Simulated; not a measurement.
# TlB8: from a guess to a relaxed structure, part 4 of 4

The task: take a trial cell of TlB8 to zero force and stress.

DFT PBE, scalar-relativistic, plane waves, PAW.

## 5. A further run, with the input changed

input.yaml

```yaml
crystal:
  lattice:
    - [5.392938022, 0.0, 0.0]
    - [-2.696469011, 4.670421328, 0.0]
    - [0.0, 0.0, 3.8786103344]
  atoms:
    - { symbol: Tl, position: [0.0, 0.0, 0.5] }
    - { symbol: B, position: [0.5, 0.0, 0.5] }
    - { symbol: B, position: [0.0, 0.5, 0.5] }
    - { symbol: B, position: [0.5, 0.5, 0.5] }
    - { symbol: B, position: [0.3333333333, 0.6666666667, 0.2576687174] }
    - { symbol: B, position: [0.3333333333, 0.6666666667, 0.7423312826] }
    - { symbol: B, position: [0.6666666667, 0.3333333333, 0.7423312826] }
    - { symbol: B, position: [0.6666666667, 0.3333333333, 0.2576687174] }
    - { symbol: B, position: [0.0, 0.0, 0.0] }
basis:
  ecutwfc: 420
kpoints:
  mp_grid: { grid: [12, 12, 10] }
hamiltonian:
  xc: pbe
scf:
  occupations: { method: methfessel_paxton, width: 5.0 }
  max_iter: 50
output:
  forces: true
  eigenvalues: true
  stress: true
```

On the command line:

```
dft run input.yaml --threads 1 --pin off --max-ram 2560MiB --backend cpu --events-out ev --progress --plain --runs-dir out
```

The log of the run, cut to the lines that bear on the results:

```text
Warning: RAYON_NUM_THREADS=1 ignored (pool sized by the plan → 1); use --threads N
band count auto-derived: 55 (N_el = 37.0; filled up to band 19; 28 by the electrons, moments and atoms)
[...]
Pseudopotentials: kind: paw
Pseudopotential: Tl, paw, valence charge 13, recommended cutoff 420 eV (normal), Tl.paw
Pseudopotential: B, paw, valence charge 3, recommended cutoff 420 eV (normal), B.paw
Functional definition: PBE
[...]
Crystal: 9 atoms, lattice volume = 97.692 Å³
[...]
  atom   5  B      0.00000000    -0.00000000    -0.04113487
  atom   6  B      0.00000000    -0.00000000     0.04113487
  atom   7  B     -0.00000000     0.00000000     0.04113487
  atom   8  B      0.00000000     0.00000000    -0.04113487
[...]
--- Stress (GPa, compression-positive) ---
        3.055683      -0.000000       0.000000
       -0.000000       3.055683       0.000000
        0.000000       0.000000      -0.167200
  P = ⅓ Tr σ = 1.9814 GPa (19.814 kbar)
--- Band table (eV; the first three rows and the last of 114) ---
[...]
```

Run time: 61 s. Hardware: 1 thread of Arm Neoverse N1, shared host; peak memory 0.66 GiB.

## 6. A look at that input

The program finished normally. That alone doesn't make the input a sound one.

The suspect setting: scf.occupations.method is methfessel_paxton; scf.occupations.width is 5.0. A smearing this wide moves electrons out of filled levels into empty ones.

To undo it: set scf.occupations.method to gaussian and scf.occupations.width to 0.1.

```tsv
run	ending	energy change	pressure (GPa)	gap (eV)	force (eV/Å)	cycles	time
step 4	converged	0	0.0	0.00	0.00	-	3.9 min
altered	converged	+39.2 meV/atom (σ→0)	2.0	0.00	0.04	7	61 s
```

Changing the smearing moves the energy by +39.2 meV/atom (σ→0 values), and the pressure goes from 0.0 to 2.0 GPa and the largest force goes from 0.00 to 0.04 eV/Å.

## 7. Summary of results

This closing draws on all 4 parts. Changes of volume or cell count from the first structure of part 1.

```
                              quantity                                                                       value
symmetry at the end (tolerance 0.05 Å)                                                space group P6/mmm (No. 191)
                     conventional cell  a = 5.393 Å, b = 5.393 Å, c = 3.879 Å, α = 90.00°, β = 90.00°, γ = 120.00°
                                volume                                                               10.85 Å³/atom
              energy over the elements                                                               +1.31 eV/atom
                       gap on the mesh                                                                none (metal)
```

The space group P6/mmm (No. 191) is kept, and the volume per atom shrinks by 0.8 % from the first guess. The formation energy is positive, so the separate elements lie lower. No finished test with a distortion of lower symmetry is shown, so the end may be a saddle point. Spin-orbit coupling is left out for Tl.
